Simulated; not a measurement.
# NbInI2: a trial structure relaxed, part 4 of 4

The task: take a trial cell of NbInI2 to zero force and stress.

DFT PBE, scalar-relativistic, plane waves, PAW. Earlier steps stand in the parts before.

### 6 Changing settings: hubbard.sites [{species: Nb, l: d, u_eff: 1.0}], hubbard.double_counting amf

Input file input.yaml:

```yaml
crystal:
  lattice:
    - [1.8081052441, 1.0439100494, 10.4367635485]
    - [-1.8081052441, 1.0439100494, 10.4367635485]
    - [0.0, -2.0878200988, 10.4367635485]
  atoms:
    - { symbol: Nb, position: [0.0, 0.0, 0.0] }
    - { symbol: In, position: [0.5, 0.5, 0.5] }
    - { symbol: I, position: [0.7291742098, 0.7291742098, 0.7291742098] }
    - { symbol: I, position: [0.2708257902, 0.2708257902, 0.2708257902] }
basis:
  ecutwfc: 420
kpoints:
  mp_grid: { grid: [12, 12, 12] }
hamiltonian:
  xc: pbe
  hubbard: { sites: [{ species: Nb, l: d, u_eff: 1.0 }], double_counting: amf }
scf:
  occupations: { method: gaussian, width: 0.1 }
output:
  forces: true
  eigenvalues: true
  stress: true
```

Started as:

```bash
$ dft run input.yaml --threads 1 --pin off --max-ram 2560MiB --backend cpu --events-out ev --progress --plain --runs-dir out
```

The program printed, cut to the lines that bear on the results:

```text
Warning: RAYON_NUM_THREADS=1 ignored (pool sized by the plan → 1); use --threads N
[...]
Nb: projections on atomic orbitals take those of the free atom [Ar 3d10] 4s2 4p6 4d4 5s1, of charge +0.00 (hamiltonian.pseudopotentials.projection_atoms); the dataset's partial waves leave at most 4.9e-6 of an orbital's norm unspanned inside its sphere
[...]
  atom   1  Nb    -0.00000000     0.00000000     0.00000000
  atom   2  In     0.00000000    -0.00000000    -0.00000000
  atom   3  I      0.00000000     0.00000000     0.02863309
  atom   4  I      0.00000000    -0.00000000    -0.02863309
[...]
--- Stress (GPa, compression-positive) ---
        0.186913       0.000000       0.000000
        0.000000       0.186913       0.000000
        0.000000       0.000000       0.144939
  P = ⅓ Tr σ = 0.1729 GPa (1.729 kbar)
--- Band table (eV; the first three rows and the last of 189) ---
[...]
Occupation matrices written to <dir>
```

Run time: 52 s. Hardware: 1 thread of Arm Neoverse V2, shared host; peak memory 1.3 GiB.

| run | ending | energy change | pressure (GPa) | gap (eV) | force (eV/Å) | cycles | time |
| --- | --- | --- | --- | --- | --- | --- | --- |
| step 5 | converged | 0 | 0.0 | 0.00 | 0.00 | - | 3.4 min |
| variant | converged | -15.1 meV/atom (U changed: no physical gain or loss) | 0.2 | 0.00 | 0.03 | 11 | 52 s |

Changing the Hubbard U moves the energy by -15.1 meV/atom, and the largest force goes from 0.00 to 0.03 eV/Å. The U term adds an energy of its own, so the shift says nothing about which run is better.

### 7 Summary of results

The summary covers parts 1 to 4. Changes of volume or cell count from the first structure of part 1.

```
                              quantity                                                                        value
symmetry at the end (tolerance 0.05 Å)                                                   space group R-3m (No. 166)
                     conventional cell  a = 3.616 Å, b = 3.616 Å, c = 31.310 Å, α = 90.00°, β = 90.00°, γ = 120.00°
                                volume                                                                29.55 Å³/atom
              energy over the elements                                                                -0.02 eV/atom
                       gap on the mesh                                                                 none (metal)
```

In words: The space group R-3m (No. 166) is kept, and the volume per atom grows by 8.8 % from the first guess. The formation energy of this structure is too near zero to say whether it is bound against the elements. No finished test with a distortion of lower symmetry is shown, so the end may be a saddle point. The runs treat I without spin-orbit coupling. Other magnetic orders were not searched.
